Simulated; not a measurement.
Born–Oppenheimer molecular dynamics of a periodic cell of 15 atoms, Tl2Sb2F11 (host TlSbF6, host structure R-3m, one F atom removed), cell charge +1. It goes on from the last frame of an earlier run, with new velocities.

Computed with DFT PBE-D3(BJ), scalar-relativistic, plane waves, PAW. Settings: accuracy low, cutoff 420 eV, k mesh 2x2x2, fermi-dirac smearing 0.05 eV, no spin polarisation.

```json
{
 "ensemble": "NVT, Nosé–Hoover chain",
 "time step": "3 fs",
 "steps asked": "180",
 "set temperature": "1120 K",
 "thermostat": "time constant 100 fs, chain length 3",
 "seed": "951246"
}
```

Frames 30 fs apart, positions in Å, forces in eV/Å.

Velocities at 90.0 fs (Å/ps):

```
Tl 2.69 2.60 -0.60
Sb -0.43 2.91 3.35
F -8.09 1.01 -1.92
F 1.91 -5.32 1.72
F -14.24 -9.64 -1.94
F -1.18 7.51 1.01
F -1.92 4.35 5.21
F -4.30 -11.37 8.50
Tl 1.45 -1.15 -2.23
Sb -0.30 0.12 1.18
F -5.21 -9.11 -3.64
F -3.73 7.29 -1.21
F 4.62 -0.52 10.36
F -5.39 -8.07 -16.71
F -2.36 -11.20 0.09
```

```xyz
15
Lattice="-3.9227 -2.2648 5.2422 3.9227 -2.2648 5.2422 0.0000 4.5295 5.2422" Properties=species:S:1:pos:R:3:forces:R:3 time_fs=90.0 energy_less_start_eV=0.290 T=1055
Tl 0.209 0.460 -0.058 0.06 -0.45 0.54
Sb 0.117 -0.239 3.854 -1.83 5.16 2.06
F -0.161 1.492 4.845 0.03 -1.17 -0.97
F 1.706 -0.293 4.883 0.59 -0.65 0.35
F 2.307 -2.111 8.154 1.38 -0.38 0.31
F 0.137 2.636 8.368 0.38 -1.81 -1.47
F -2.605 -1.571 7.765 -1.33 -0.83 0.63
F -0.896 -1.028 5.395 0.35 0.31 -1.02
Tl -0.144 -0.113 7.906 0.30 -0.08 -0.31
Sb -0.136 -0.004 11.921 0.20 2.06 -0.59
F -0.269 -3.004 7.914 0.36 -1.30 -1.20
F -2.517 1.160 6.351 -0.75 0.71 -0.10
F -1.940 -0.156 11.430 0.26 0.19 -0.47
F 0.292 1.186 10.391 -0.08 -1.40 1.75
F 3.365 1.070 8.060 0.09 -0.36 0.50
15
Lattice="-3.9227 -2.2648 5.2422 3.9227 -2.2648 5.2422 0.0000 4.5295 5.2422" Properties=species:S:1:pos:R:3:forces:R:3 time_fs=120.0 energy_less_start_eV=0.283 T=1150
Tl 0.293 0.529 -0.065 -0.02 -0.61 0.59
Sb 0.030 -0.101 3.999 -0.43 -5.00 -0.84
F -0.421 1.484 4.766 -0.26 1.57 1.14
F 1.724 -0.515 4.957 -1.05 0.49 -0.17
F 2.255 -2.435 8.243 0.26 0.68 0.26
F 0.185 2.711 8.212 0.33 1.04 0.76
F -2.846 -1.534 7.963 0.84 0.89 -1.22
F -0.873 -1.198 5.364 0.25 0.42 -0.13
Tl -0.092 -0.149 7.830 0.28 0.19 -0.36
Sb -0.154 -0.005 11.927 -2.28 -2.39 2.35
F -0.379 -3.107 7.871 0.34 0.33 -0.19
F -2.501 1.334 6.268 0.36 -0.30 0.43
F -2.015 -0.158 11.550 0.57 0.07 -0.41
F 0.110 0.722 10.299 0.33 1.73 -1.72
F 3.402 0.856 7.984 0.47 0.90 -0.50
15
Lattice="-3.9227 -2.2648 5.2422 3.9227 -2.2648 5.2422 0.0000 4.5295 5.2422" Properties=species:S:1:pos:R:3:forces:R:3 time_fs=150.0 energy_less_start_eV=0.585 T=1121
Tl 0.379 0.575 -0.046 -0.37 -0.55 0.49
Sb -0.063 -0.102 4.092 -0.86 1.08 -1.53
F -0.625 1.647 4.884 0.96 -1.92 -0.54
F 1.486 -0.579 5.047 1.05 0.58 0.82
F 2.173 -2.516 8.356 0.17 0.56 0.38
F 0.420 2.994 8.195 0.02 -0.72 -0.19
F -3.001 -1.312 7.954 -0.21 -0.52 0.96
F -0.866 -1.344 5.427 -0.01 0.70 -0.36
Tl -0.027 -0.180 7.736 0.11 0.25 -0.11
Sb -0.260 -0.078 11.955 1.31 0.34 -1.48
F -0.363 -3.043 7.800 0.11 -0.61 -0.49
F -2.445 1.436 6.360 -0.78 0.42 0.50
F -2.043 -0.153 11.457 -0.73 -0.34 -0.08
F -0.021 0.594 10.095 -0.08 -0.14 1.70
F 3.564 0.745 7.940 -0.69 0.89 -0.06
15
Lattice="-3.9227 -2.2648 5.2422 3.9227 -2.2648 5.2422 0.0000 4.5295 5.2422" Properties=species:S:1:pos:R:3:forces:R:3 time_fs=180.0 energy_less_start_eV=0.597 T=1337
Tl 0.456 0.601 -0.004 -0.90 -0.56 0.18
Sb -0.131 -0.114 4.070 0.41 -1.04 2.00
F -0.607 1.437 5.035 -0.15 -0.04 0.28
F 1.424 -0.372 5.336 -0.52 -0.11 -0.99
F 2.008 -2.345 8.523 0.93 -0.19 0.02
F 0.672 3.091 8.213 -0.60 -0.54 0.15
F -3.147 -1.208 8.182 0.74 0.59 -0.94
F -0.958 -1.369 5.540 0.64 0.82 -1.48
Tl 0.052 -0.202 7.629 0.06 0.34 0.41
Sb -0.372 -0.153 11.897 0.43 1.40 1.13
F -0.282 -3.018 7.637 -0.35 -1.25 -0.38
F -2.417 1.617 6.670 -1.19 0.24 0.00
F -2.202 -0.275 11.353 0.72 0.12 0.57
F -0.139 0.558 10.237 0.59 0.70 -1.78
F 3.410 0.861 8.000 -0.82 -0.48 0.83
15
Lattice="-3.9227 -2.2648 5.2422 3.9227 -2.2648 5.2422 0.0000 4.5295 5.2422" Properties=species:S:1:pos:R:3:forces:R:3 time_fs=210.0 energy_less_start_eV=1.160 T=1244
Tl 0.502 0.605 0.052 -1.19 -0.58 -0.02
Sb -0.111 -0.157 4.090 -0.38 3.04 -1.23
F -0.662 1.300 5.342 0.05 -0.64 -0.93
F 1.309 -0.205 5.300 2.09 -1.07 0.09
F 2.011 -2.175 8.623 0.70 -0.33 -0.49
F 0.688 2.979 8.284 -0.73 0.42 0.20
F -3.123 -1.096 8.240 -0.31 -0.51 -0.06
F -0.957 -1.305 5.309 -0.25 -1.46 0.70
Tl 0.140 -0.211 7.532 -0.20 0.25 1.17
Sb -0.475 -0.180 11.845 0.16 -0.58 1.01
F -0.341 -3.144 7.515 -0.39 1.81 0.98
F -2.603 1.784 6.977 0.57 -0.81 -0.11
F -2.249 -0.340 11.397 -0.77 0.57 -0.61
F -0.097 0.641 10.110 -0.19 -0.89 1.13
F 2.876 1.045 8.270 0.85 0.80 -1.81
15
Lattice="-3.9227 -2.2648 5.2422 3.9227 -2.2648 5.2422 0.0000 4.5295 5.2422" Properties=species:S:1:pos:R:3:forces:R:3 time_fs=240.0 energy_less_start_eV=1.186 T=1385
Tl 0.503 0.585 0.111 -0.64 -0.33 -0.28
Sb -0.048 -0.070 4.076 -0.22 -1.37 1.55
F -0.755 1.042 5.436 -0.10 0.52 -0.24
F 1.736 -0.414 5.089 -1.41 0.57 -0.58
F 2.146 -2.122 8.460 0.61 -0.18 0.04
F 0.416 2.949 8.381 0.29 -0.80 -1.25
F -3.148 -1.053 8.186 0.00 0.07 0.14
F -0.993 -1.683 5.273 1.09 1.74 -0.81
Tl 0.228 -0.211 7.475 -0.19 -0.29 1.04
Sb -0.594 -0.163 11.859 0.89 2.65 2.93
F -0.594 -2.946 7.585 0.01 -1.79 -0.90
F -2.665 1.654 7.333 -2.14 0.22 -1.11
F -2.429 -0.145 11.252 0.94 0.22 -0.25
F -0.042 0.441 10.213 0.67 -0.22 -0.99
F 2.575 1.317 8.132 0.20 -1.00 0.71
15
Lattice="-3.9227 -2.2648 5.2422 3.9227 -2.2648 5.2422 0.0000 4.5295 5.2422" Properties=species:S:1:pos:R:3:forces:R:3 time_fs=270.0 energy_less_start_eV=1.201 T=1435
Tl 0.475 0.549 0.163 -0.28 -0.23 0.05
Sb 0.022 -0.094 4.116 -0.98 1.54 -5.02
F -0.893 1.032 5.456 0.80 -0.22 -0.95
F 1.772 -0.472 4.697 0.86 0.27 0.94
F 2.368 -2.110 8.199 -0.04 0.05 0.59
F 0.199 2.857 8.084 0.51 1.47 0.14
F -3.161 -1.011 8.192 0.24 -0.10 0.31
F -0.632 -1.487 5.036 -1.76 -2.92 2.83
Tl 0.312 -0.221 7.461 -0.25 -0.05 1.13
Sb -0.694 -0.012 11.963 -2.10 -3.12 -1.57
F -0.869 -2.972 7.525 0.15 3.06 1.37
F -3.104 1.499 7.383 1.75 -0.49 0.66
F -2.337 0.132 10.992 0.35 -0.29 0.11
F 0.171 0.037 10.228 -0.43 0.02 1.04
F 2.327 1.203 8.223 1.18 1.00 -1.62
15
Lattice="-3.9227 -2.2648 5.2422 3.9227 -2.2648 5.2422 0.0000 4.5295 5.2422" Properties=species:S:1:pos:R:3:forces:R:3 time_fs=300.0 energy_less_start_eV=1.603 T=1192
Tl 0.433 0.505 0.213 -0.30 0.34 -0.31
Sb 0.037 -0.144 3.959 0.36 0.06 0.55
F -0.791 1.020 5.191 0.07 0.15 0.52
F 1.937 -0.395 4.644 -1.88 -0.01 0.31
F 2.388 -2.053 8.055 -0.13 -0.14 0.69
F 0.236 3.183 7.778 0.82 -1.35 -0.42
F -3.064 -0.938 8.279 -0.12 -0.67 0.14
F -0.567 -1.685 5.354 0.64 1.43 -2.04
Tl 0.383 -0.235 7.491 -0.84 -0.25 0.74
Sb -0.833 0.094 12.028 2.94 0.25 -0.78
F -1.000 -2.645 7.593 0.50 -2.06 -0.66
F -3.205 1.280 7.578 -0.99 2.15 -0.34
F -2.192 0.324 10.676 0.37 -0.39 1.04
F 0.270 -0.368 10.527 -0.41 0.51 -0.20
F 2.315 1.262 8.065 -1.03 0.00 0.75
15
Lattice="-3.9227 -2.2648 5.2422 3.9227 -2.2648 5.2422 0.0000 4.5295 5.2422" Properties=species:S:1:pos:R:3:forces:R:3 time_fs=330.0 energy_less_start_eV=1.112 T=1435
Tl 0.380 0.473 0.250 -0.36 0.57 -0.71
Sb 0.042 -0.197 3.813 0.62 1.82 -1.19
F -0.636 1.051 5.099 -0.09 -0.04 0.27
F 1.673 -0.367 4.791 1.10 -0.19 0.28
F 2.303 -2.078 8.136 0.26 -0.75 -0.18
F 0.551 3.175 7.430 -0.98 0.91 1.75
F -2.968 -1.010 8.295 0.14 0.65 -1.13
F -0.376 -1.508 5.020 -1.59 -2.58 0.84
Tl 0.420 -0.259 7.551 -1.23 -0.31 0.17
Sb -0.824 0.168 12.031 -1.04 -2.47 1.35
F -0.914 -2.695 7.559 0.39 0.84 0.21
F -3.381 1.710 7.830 0.83 0.31 0.97
F -2.059 0.389 10.656 -0.37 0.07 -0.54
F 0.232 -0.578 10.694 0.52 -0.15 -1.07
F 1.985 1.356 8.111 1.80 1.31 -1.01
15
Lattice="-3.9227 -2.2648 5.2422 3.9227 -2.2648 5.2422 0.0000 4.5295 5.2422" Properties=species:S:1:pos:R:3:forces:R:3 time_fs=360.0 energy_less_start_eV=1.505 T=1157
Tl 0.315 0.464 0.260 -0.15 0.47 -0.72
Sb 0.086 -0.153 3.691 -0.27 0.02 4.58
F -0.507 1.037 5.096 -0.16 -0.22 -0.44
F 1.635 -0.413 4.999 -0.69 0.03 -1.18
F 2.262 -2.330 8.144 0.25 0.51 -0.17
F 0.576 3.320 7.516 0.36 -1.27 -1.39
F -2.886 -0.976 7.969 -0.77 -0.44 0.79
F -0.629 -1.915 4.652 0.80 2.00 -0.89
Tl 0.411 -0.294 7.618 -0.67 -0.07 0.08
Sb -0.789 0.133 12.053 2.86 2.21 -2.21
F -0.727 -2.613 7.511 -0.64 -0.12 -0.93
F -3.343 2.386 8.308 -0.41 -1.13 -2.01
F -2.021 0.462 10.539 0.84 -0.45 1.52
F 0.263 -0.734 10.650 -0.30 0.30 1.31
F 2.082 1.637 8.056 -1.07 -1.85 1.64
15
Lattice="-3.9227 -2.2648 5.2422 3.9227 -2.2648 5.2422 0.0000 4.5295 5.2422" Properties=species:S:1:pos:R:3:forces:R:3 time_fs=390.0 energy_less_start_eV=0.905 T=1431
Tl 0.244 0.471 0.243 -0.19 0.03 -0.50
Sb 0.111 -0.132 3.751 -1.49 -1.97 -3.12
F -0.515 1.054 5.053 -0.41 0.38 0.56
F 1.577 -0.456 4.858 1.11 -0.23 0.46
F 2.328 -2.375 8.062 0.10 1.41 -0.33
F 0.633 3.235 7.338 0.10 0.88 1.42
F -3.030 -0.991 7.869 -0.15 -0.06 1.11
F -0.704 -1.847 4.157 0.63 0.12 1.24
Tl 0.371 -0.328 7.688 -0.14 0.58 0.35
Sb -0.661 0.180 12.052 -1.38 -0.15 3.15
F -0.766 -2.469 7.113 -0.16 -0.27 -0.43
F -3.299 2.576 8.156 0.87 -0.58 -0.29
F -1.867 0.405 10.699 -0.81 -0.35 -1.62
F 0.344 -0.899 10.920 0.56 -0.41 -0.28
F 2.209 1.480 8.268 1.36 0.60 -1.71
15
Lattice="-3.9227 -2.2648 5.2422 3.9227 -2.2648 5.2422 0.0000 4.5295 5.2422" Properties=species:S:1:pos:R:3:forces:R:3 time_fs=420.0 energy_less_start_eV=0.667 T=1467
Tl 0.171 0.480 0.208 0.19 -0.03 -0.33
Sb 0.068 -0.155 3.724 -0.18 -0.92 0.28
F -0.607 1.046 5.087 0.24 -1.01 -0.14
F 1.774 -0.557 4.742 -1.44 0.35 -0.69
F 2.406 -1.937 7.868 0.75 -0.73 0.39
F 0.828 3.306 7.452 0.12 0.17 0.45
F -3.164 -0.902 8.072 0.79 0.31 -0.08
F -0.686 -1.929 4.142 0.47 1.50 0.09
Tl 0.323 -0.339 7.771 -0.54 0.88 0.49
Sb -0.614 0.223 12.114 2.69 1.04 -3.53
F -0.870 -2.375 6.606 0.55 -1.39 0.70
F -2.819 2.539 7.958 -2.22 0.67 -0.93
F -1.818 0.147 10.555 0.90 -0.27 1.20
F 0.514 -1.093 11.166 -1.02 0.94 0.10
F 2.630 1.373 8.097 -1.31 -1.53 2.00
```

Of the whole run (540 fs, mean temperature of the second half 1201 K): The conserved energy stayed within 2.2 meV per atom of its start (net change 0.52 meV per atom), so the integration is sound. A run of 0.54 ps of so small a system gives no equilibrium averages. Limits of this set-up: low accuracy level, charged cell in a uniform background, uncorrected.

The run took 20 min on 1 thread of Arm Neoverse V2, with other jobs on the host, peak memory 0.74 GiB.
